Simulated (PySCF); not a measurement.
# C₃H₉Ni: ligand-field states, part 2 of 2

PySCF 2.14.0. Atoms count from 0. Earlier steps stand in the parts before.

### 5 Ligand-field states: state-averaged CASSCF (avg hs)

The job: settings as JSON, then the geometry in Å.

```
{"job": {"kind": "lf", "basis": {"metal": "x2c-TZVPall", "ligand": "x2c-SVPall"}, "nevpt": true, "avg": "hs"}, "charge": 0, "metal": "Ni", "open_shell": "d7"}
Ni     0.000000     0.000000     0.000000
C      1.992695    -0.030902     0.025183
H      2.344093     0.999603     0.071954
H      2.284192    -0.597723     0.911175
H      2.322501    -0.528606    -0.888208
C     -0.994206     1.732681     0.025243
H     -1.323993     1.885094     1.055361
H     -0.329072     2.537075    -0.290573
H     -1.854390     1.640185    -0.639894
C     -0.962271    -1.739008     0.025114
H     -0.667814    -2.260020     0.937833
H     -2.032211    -1.529023     0.013121
H     -0.653954    -2.294264    -0.862529
```

With the program's defaults for keys left out, this is: state-averaged CASSCF of the metal d shell, SC-NEVPT2 on the averaged canonical orbitals, state-interaction spin-orbit coupling.

What it wrote:

```text
basis functions 135, electrons 55, active (7e, 5o)
stage 1: DIIS on the effective Fock matrix, level shift 0.30
cycle   1  E = -1630.1206490948  dE = -1.630e+03  max|g| = 3.644e+00
cycle   2  E = -1634.8194402710  dE = -4.699e+00  max|g| = 2.171e+00
cycle   3  E = -1636.1021518985  dE = -1.283e+00  max|g| = 2.411e+00
cycle   4  E = -1637.3798711619  dE = -1.278e+00  max|g| = 1.800e-01
cycle   5  E = -1637.5620261692  dE = -1.822e-01  max|g| = 3.117e-01
cycle   6  E = -1637.6111984513  dE = -4.917e-02  max|g| = 1.585e-01
cycle   7  E = -1637.5831629767  dE =  2.804e-02  max|g| = 2.629e-01
cycle   8  E = -1637.4667354192  dE =  1.164e-01  max|g| = 4.327e-01
cycle   9  E = -1636.8922764145  dE =  5.745e-01  max|g| = 7.580e-01
cycle  10  E = -1636.5481059953  dE =  3.442e-01  max|g| = 1.019e+00
cycle  11  E = -1636.3226929056  dE =  2.254e-01  max|g| = 1.184e+00
cycle  12  E = -1636.2956299740  dE =  2.706e-02  max|g| = 1.198e+00
cycle  13  E = -1636.3356623288  dE = -4.003e-02  max|g| = 1.167e+00
cycle  14  E = -1636.5806623442  dE = -2.450e-01  max|g| = 9.994e-01
cycle  15  E = -1636.5163658290  dE =  6.430e-02  max|g| = 9.875e-01
stage 2: quasi-Newton rotations from the point of smallest gradient
cycle  17  E = -1637.6229142995  dE = -1.172e-02  max|g| = 3.696e-01
cycle  18  E = -1637.6775225384  dE = -5.461e-02  max|g| = 8.625e-02
cycle  19  E = -1637.6842959641  dE = -6.773e-03  max|g| = 1.292e-02
cycle  20  E = -1637.6854430600  dE = -1.147e-03  max|g| = 8.188e-03
cycle  21  E = -1637.6858873785  dE = -4.443e-04  max|g| = 4.554e-03
cycle  22  E = -1637.6859269273  dE = -3.955e-05  max|g| = 1.569e-03
cycle  23  E = -1637.6859373415  dE = -1.041e-05  max|g| = 6.156e-04
cycle  24  E = -1637.6859387247  dE = -1.383e-06  max|g| = 3.637e-04
cycle  25  E = -1637.6859390137  dE = -2.889e-07  max|g| = 1.040e-04
cycle  26  E = -1637.6859390802  dE = -6.649e-08  max|g| = 7.586e-05
cycle  27  E = -1637.6859391078  dE = -2.763e-08  max|g| = 5.516e-05
cycle  28  E = -1637.6859391116  dE = -3.804e-09  max|g| = 1.695e-05
cycle  29  E = -1637.6859391121  dE = -4.909e-10  max|g| = 5.696e-06
converged average energy = -1637.6859391121

 mult deg   label        CASSCF/cm-1   NEVPT2/cm-1
   4   1   4F                  0.0           0.0
   4   1   4F               1527.4        5425.5
   4   1   4F               1852.1        6025.1
   2   1   2G              16738.8       13408.3
   2   1   2G              20776.2       13710.6
   2   1   2G              16815.9       13834.6
   2   1   2G              21335.7       15106.7
   2   1   2H              18843.6       17060.1
   2   1   2H              18757.1       17427.6
   2   1   2G              21724.6       18642.7
   2   1   2G              18131.1       18846.5
   2   1   2G              19379.0       19665.9
   2   1   2D              21958.5       20420.6
   2   1   2P              24129.3       20428.5
   2   1   2D              22096.9       20486.0
   4   1   4F               8458.2       21515.8
   4   1   4F              10262.5       22453.2
   4   1   4F              10853.8       22915.1
   4   1   4F               9341.3       23098.8
   2   1   2G              24378.6       27449.6
   2   1   2G              24659.2       27802.0
   4   1   4P              21985.8       28709.1
   4   1   4P              22108.5       28931.3
   2   1   2D              32678.5       34238.3
   2   1   2D              33140.2       36800.4
   2   1   2H              32397.3       42238.9
   2   1   2H              31631.1       42256.7
   2   1   2H              31681.7       42464.5
   2   1   2H              34146.0       42920.1
   2   1   2G              33380.4       43699.5
   2   1   2P              37108.6       43707.9
   2   1   2H              33590.8       43821.7
   2   1   2P              37169.3       43868.3
   2   1   2H              34559.4       43915.7
   2   1   2H              35040.3       44256.8
   2   1   2H              35278.3       44514.8
   2   1   2F              44210.7       47398.0
   2   1   2H              37326.3       47741.9
   2   1   2F              46271.8       48983.8
   4   1   4P              39267.2       56907.3
   2   1   2D              53752.5       59706.5
   2   1   2D              53702.8       60244.9
   2   1   2F              58895.3       73813.3
   2   1   2F              59479.2       74001.2
   2   1   2F              58988.3       74027.5
   2   1   2D              73547.7       79191.6
   2   1   2D              73905.8       79786.8
   2   1   2D              82086.5       87739.0
   2   1   2D              82257.1       88009.9
   2   1   2D              88764.0       96801.1

spin-orbit levels / cm-1
      0.00  x2  4F 0.97
    102.34  x2  4F 0.99
   5422.59  x2  4F 0.82 4F 0.18
   5588.91  x2  4F 0.93 4F 0.05
   6209.99  x2  4F 0.94 4F 0.04
   6383.51  x2  4F 0.81 4F 0.18
  13392.19  x2  2G 0.92 2G 0.04
  13765.84  x2  2G 0.51 2G 0.41 2G 0.04
  13851.41  x2  2G 0.53 2G 0.40
  15274.77  x2  2G 0.93 2G 0.03
  17094.25  x2  2H 0.69 2H 0.29
  17959.53  x2  2H 0.66 2H 0.27 2G 0.04
  18553.18  x2  2G 0.86 2P 0.04 2D 0.03
  18997.44  x2  2G 0.86
  19718.57  x2  2G 0.79 4F 0.09
  20048.68  x2  2D 0.49 2D 0.43 2G 0.03
  20448.67  x2  2P 0.77 2D 0.12 2D 0.07
  21441.37  x2  4F 0.29 2D 0.26 2D 0.21
  21622.77  x2  4F 0.80 4F 0.07 2D 0.04
  21782.33  x2  4F 0.44 4F 0.10 2D 0.09
  22028.80  x2  4F 0.62 4F 0.36
  22610.69  x2  4F 0.67 4F 0.17 4F 0.10
  22947.17  x2  4F 0.46 4F 0.45 4F 0.05
  23520.40  x2  4F 0.41 4F 0.30 4F 0.23
  23636.38  x2  4F 0.75 4F 0.15 4F 0.04
  23966.39  x2  4F 0.44 4F 0.27 4F 0.27
  27465.09  x2  2G 0.79 2G 0.15 4P 0.05
  27945.33  x2  2G 0.75 2G 0.13 4P 0.08
  28745.38  x2  4P 0.69 4P 0.30
  28984.14  x2  4P 0.84 4P 0.07 2G 0.06
```

Run time: 7.4 s. Hardware: 1 thread of Arm Neoverse V1, shared host; peak memory 0.38 GiB.

Warnings kept with the result: strongly covalent, metal-shell active space is small for this complex.

Key values:

| quantity | value |
| --- | --- |
| spin-orbit constant ζ | 630 cm⁻¹ |

Powder susceptibility:

```
T (K)  χT (cm³ K/mol)  μ(eff)
    2           1.532    3.50
   20           1.788    3.78
  100           2.336    4.32
  300           2.447    4.42
```

### 6 Ligand field across the series

From the NEVPT2 states (cm⁻¹; the spread is that of the fitted one-electron ligand-field levels):

| step | setting | ground state | next state | orbital spread | Racah B | ζ | μ(eff), 300 K |
| --- | --- | --- | --- | --- | --- | --- | --- |
| 3 | as given | 4F | 4F at 6929 | 24954 | 1250 | 599 | 4.28 |
| 4 | basis x2c-TZVPall | 4F | 4F at 6795 | 24587 | 1242 | 600 | 4.29 |
| 5 | avg hs | 4F | 4F at 5426 | 22016 | 1248 | 630 | 4.42 |

### 7 What came out

The summary covers parts 1 to 2.

| quantity | value |
| --- | --- |
| point group | C1 |
| rotational constants (main isotopes) | 5.00, 4.79, 2.57 GHz |
| spin-orbit constant ζ (step 3, state-averaged CASSCF) | 599 cm⁻¹ |
| ground multiplicity, μ(eff) at 300 K (step 3, 3 donors at 1.99 to 2.00 Å) | 4, 4.28 μB |
| ground multiplicity, μ(eff) at 300 K (step 4, 3 donors at 1.99 to 2.00 Å) | 4, 4.29 μB |
| ground multiplicity, μ(eff) at 300 K (step 5, 3 donors at 1.99 to 2.00 Å) | 4, 4.42 μB |

**Reading.** Relaxing lowered the energy by 0.371 eV in 12 steps; the close pair that moved most is Ni0–C5, from 1.853 to 1.998 Å. In step 3, χT goes from 1.44 at 2 K to 2.29 cm³ K/mol at 300 K, as higher levels fill or mix in. The spread of the ligand-field levels runs from 22016 cm⁻¹ (avg hs) to 24954 cm⁻¹ (as given); μ(eff) at 300 K: 4.28 to 4.42 μB. The bonding is strongly covalent, and an active space of the metal's shell alone is small for it, so these values are rough.
